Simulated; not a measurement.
# AlRh: a trial structure relaxed, part 3 of 3

Where does AlRh go from the start given, TbCu type (P4/mmm, No. 123)?

DFT PBE, scalar-relativistic, plane waves, PAW.

### Step 4. Variant: ecutrho_ratio 6, occupations.method tetrahedron_uncorrected, width left out

The input, input.yaml:

```yaml
crystal:
  lattice:
    - [3.0012611918, 0.0, 0.0]
    - [0.0, 3.0012611918, 0.0]
    - [0.0, 0.0, 3.0013394745]
  atoms:
    - { symbol: Al, position: [0.5, 0.5, 0.5] }
    - { symbol: Rh, position: [0.0, 0.0, 0.0] }
basis:
  ecutwfc: 420
  ecutrho_ratio: 6
kpoints:
  mp_grid: { grid: [18, 18, 18] }
hamiltonian:
  xc: pbe
scf:
  occupations: { method: tetrahedron_uncorrected }
output:
  forces: true
  eigenvalues: true
  stress: true
```

Launch:

```console
> dft run input.yaml --threads 1 --pin off --max-ram 2560MiB --backend cpu --events-out ev --progress --plain --runs-dir out
```

The program printed, shortened:

```text
Warning: 32 symmetry operations that the atoms keep within the bar at which the run's group was sought (crystal.symmetry.tolerance 1.0e-5, or twice it) were not taken beside the 16 unitary ones that the detection took (of a slab, those that keep its plane). If the more symmetric cell is [...]
Warning: RAYON_NUM_THREADS=1 ignored (pool sized by the plan → 1); use --threads N
[...]
Pseudopotentials: kind: paw
Pseudopotential: Al, paw, valence charge 3, recommended cutoff 420 eV (normal), Al.paw
Pseudopotential: Rh, paw, valence charge 17, recommended cutoff 420 eV (normal), Rh.paw
[...]
Entropy (-TS):   -0.000006 eV (-0.003 meV/atom)
Fermi energy:    16.663390 eV
[...]
--- Forces (eV/Å), atoms counted from 1 ---
  atom   1  Al     0.00000000    -0.00000000    -0.00000000
  atom   2  Rh    -0.00000000     0.00000000     0.00000000
[...]
--- Stress (GPa, compression-positive) ---
        0.011197      -0.000000      -0.000000
       -0.000000       0.011197      -0.000000
       -0.000000      -0.000000       0.006214
  P = ⅓ Tr σ = 0.0095 GPa (0.095 kbar)
--- Band table (eV; the first three rows and the last of 550) ---
  k-point 0: bands = ["-62.1773", "-30.0467", "-30.0467", "-30.0467", "5.9542", "11.8128", "11.8128", "14.9443", "14.9443", "14.9445", "21.5926", "21.5934", "21.5934", "26.0379"]
[...]
```

It took 6.7 s on 1 thread of Intel Xeon Platinum 8488C (Sapphire Rapids), shared host; peak memory 0.51 GiB.

| run | ending | energy change | pressure (GPa) | gap (eV) | force (eV/Å) | cycles | time |
| --- | --- | --- | --- | --- | --- | --- | --- |
| step 3 | converged | 0 | 0.0 | 0.00 | 0.00 | - | 42 s |
| variant | converged | +5.5 meV/atom (σ→0) | 0.0 | 0.00 | 0.00 | 6 | 6.7 s |

Changing the numerical grids and smearing moves the energy by +5.5 meV/atom (σ→0 values).

### Step 5. Results

This closing draws on all 3 parts. Changes of volume or cell count from the first structure of part 1.

Formation energies count from the elements, computed with the same settings in runs not shown here.

```
                          quantity                                                                      value
                              cell  a = 3.001 Å, b = 3.001 Å, c = 3.001 Å, α = 90.00°, β = 90.00°, γ = 90.00°
                       space group                                                            Pm-3m (No. 221)
                            volume                                                              13.52 Å³/atom
                   gap on the mesh                                                               none (metal)
formation energy from the elements                                                             -1.075 eV/atom
```

What this shows: The structure ended in another space group than at the start: P4/mmm to Pm-3m. With -1.08 eV/atom it lies under the elements, which doesn't yet make it stable against other compounds of them.
